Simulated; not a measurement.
**GeH9NO (built from SMILES N.O.[GeH4]): search for a transition state**

Wanted: the transition state of a ligand exchange through a proton shuttle (form Ge1–O7, H6–N9, H2–H8 and break Ge1–H2, H6–O7, H8–N9). The guess is relaxed with those distances held, a saddle search follows, and vibrations and two downhill relaxations check it.

Method: PBE0-D4, def2-SVP first, then def2-TZVP; program: unnamed code, Gaussian basis.

190 further runs of the same task are left out: 190 set aside as unsound or not needed.

## (1) The system as given

The guess: 12 atoms, charge 0, spin multiplicity 1.

Atoms are counted from 1 here; the program's logs count them from 0.

Bond lengths: Ge1–H2 1.913 Å, Ge1–H3 1.513 Å, Ge1–H4 1.565 Å, Ge1–H5 1.509 Å, Ge1–O7 1.987 Å, H6–N9 1.194 Å, O7–H10 0.957 Å, H8–N9 1.066 Å, N9–H11 1.013 Å, N9–H12 1.012 Å. Angles: H2–Ge1–H3 86.9°, H2–Ge1–H4 166.3°, H2–Ge1–H5 87.0°, H2–Ge1–O7 80.3°, H3–Ge1–H4 99.4°, H3–Ge1–H5 123.7°, H3–Ge1–O7 113.9°, H4–Ge1–H5 99.3°, H4–Ge1–O7 85.9°, H5–Ge1–O7 120.1°, Ge1–O7–H10 112.8°, H6–N9–H8 91.0°, H6–N9–H11 114.9°, H6–N9–H12 114.2°, H8–N9–H11 111.9°, H8–N9–H12 111.7°, H11–N9–H12 111.5°.

Geometry (Å):

```xyz
12
GeH9NO
Ge   -1.0474    0.2637   -1.2722
H     0.8594    0.3345   -1.1370
H    -0.8696   -1.1003   -1.9024
H    -2.5894    0.2262   -1.0094
H    -0.9629    1.5582   -2.0422
H     0.3155   -0.1054    1.1403
O    -0.8529    0.2667    0.7049
H     1.5684   -0.1087    0.1218
N     1.4858   -0.3414    1.1588
H    -1.6585    0.0194    1.1576
H     1.7231   -1.3071    1.3495
H     2.0285    0.2942    1.7303
```

Distances that are to change: Ge1–O7 1.99 Å, H6–N9 1.19 Å, H2–H8 1.51 Å, Ge1–H2 1.91 Å, H6–O7 1.30 Å, H8–N9 1.07 Å.

## (2) Constrained relaxation of the guess

The input, hold/in.yaml:

```yaml
crystal:
  periodic: [false, false, false]
  atoms:
    - {symbol: Ge, position_ang: [-1.047400, 0.263700, -1.272200]}
    - {symbol: H, position_ang: [0.859400, 0.334500, -1.137000]}
    - {symbol: H, position_ang: [-0.869600, -1.100300, -1.902400]}
    - {symbol: H, position_ang: [-2.589400, 0.226200, -1.009400]}
    - {symbol: H, position_ang: [-0.962900, 1.558200, -2.042200]}
    - {symbol: H, position_ang: [0.315500, -0.105400, 1.140300]}
    - {symbol: O, position_ang: [-0.852900, 0.266700, 0.704900]}
    - {symbol: H, position_ang: [1.568400, -0.108700, 0.121800]}
    - {symbol: N, position_ang: [1.485800, -0.341400, 1.158800]}
    - {symbol: H, position_ang: [-1.658500, 0.019400, 1.157600]}
    - {symbol: H, position_ang: [1.723100, -1.307100, 1.349500]}
    - {symbol: H, position_ang: [2.028500, 0.294200, 1.730300]}
basis:
  gaussian: {orbitals: def2-SVP}
hamiltonian: {xc: pbe0, dispersion: d4}
relax: {f_tol: 0.04, max_steps: 150, escape_saddle: false, constraints: [{distance: [0, 6]}, {distance: [5, 8]}, {distance: [1, 7]}, {distance: [0, 1]}, {distance: [5, 6]}, {distance: [7, 8]}]}
```

The run is started by

```
> dft run in.yaml --threads 4 --pin off --events-out ev --progress --plain --max-ram 9574MiB
```

After this run come: Force constants to start from; Saddle search in the small basis; Saddle search in triple zeta; Vibrations at the point found; Relaxing after a step of 0.30 Å one way along the mode; Relaxing after a step of 0.30 Å the other way along the mode.

Before running it: what results should come out? Wanted: imaginary mode; barrier from the start side; barrier from the end side; energy of the step; pairs that change; zero-point energy at the saddle.

As calculated:

```
                       quantity                                                                                 value
                 imaginary mode                                                                             503i cm⁻¹
    barrier from the start side                                                                         39.2 kcal/mol
      barrier from the end side                                                                         33.3 kcal/mol
             energy of the step                                                                         +5.9 kcal/mol
              pairs that change  Ge1–O7 formed, H2–H8 formed, H6–N9 formed, Ge1–H2 broken, H6–O7 broken, H8–N9 broken
zero-point energy at the saddle                                                                              2.435 eV
```

**Reading.** One imaginary mode, 503i cm⁻¹, makes this a first-order saddle. It joins the planned start and end. At PBE0-D4/def2-TZVP the electronic barrier is 39.2 kcal/mol, about 66 kT at 298 K, and the step runs 5.9 kcal/mol uphill. A step off the saddle overshot and began above it in energy, so the link to its end is likely but not proven. Lower complexes than these ends may exist.

Time and hardware: 198 of the runs behind this (inputs of 2 to 12 atoms) took 0.1 s to 3.1 min of wall time each (median 0.8 s), on 4 threads of Arm Neoverse V1. Of these: PBE0-D4/def2-TZVPP (9 runs, 2 to 12 atoms), 0.1 to 2.9 s each; PBE0-D4/def2-TZVP relaxation (6 runs, 2 to 6 atoms), 0.15 to 13 s each; PBE0-D4/def2-SVP (5 runs, 12 atoms), 1 to 72 s each; PBE0-D4/def2-TZVP vibrational analysis (9 runs, 2 to 12 atoms), 0.2 s to 1.8 min each; PBE0-D4/def2-TZVP (2 runs, 12 atoms), 91 s to 3.1 min each. The times give a sense of scale, and aren't a controlled comparison. The hosts were shared, so the times are rough. The program was a development build.
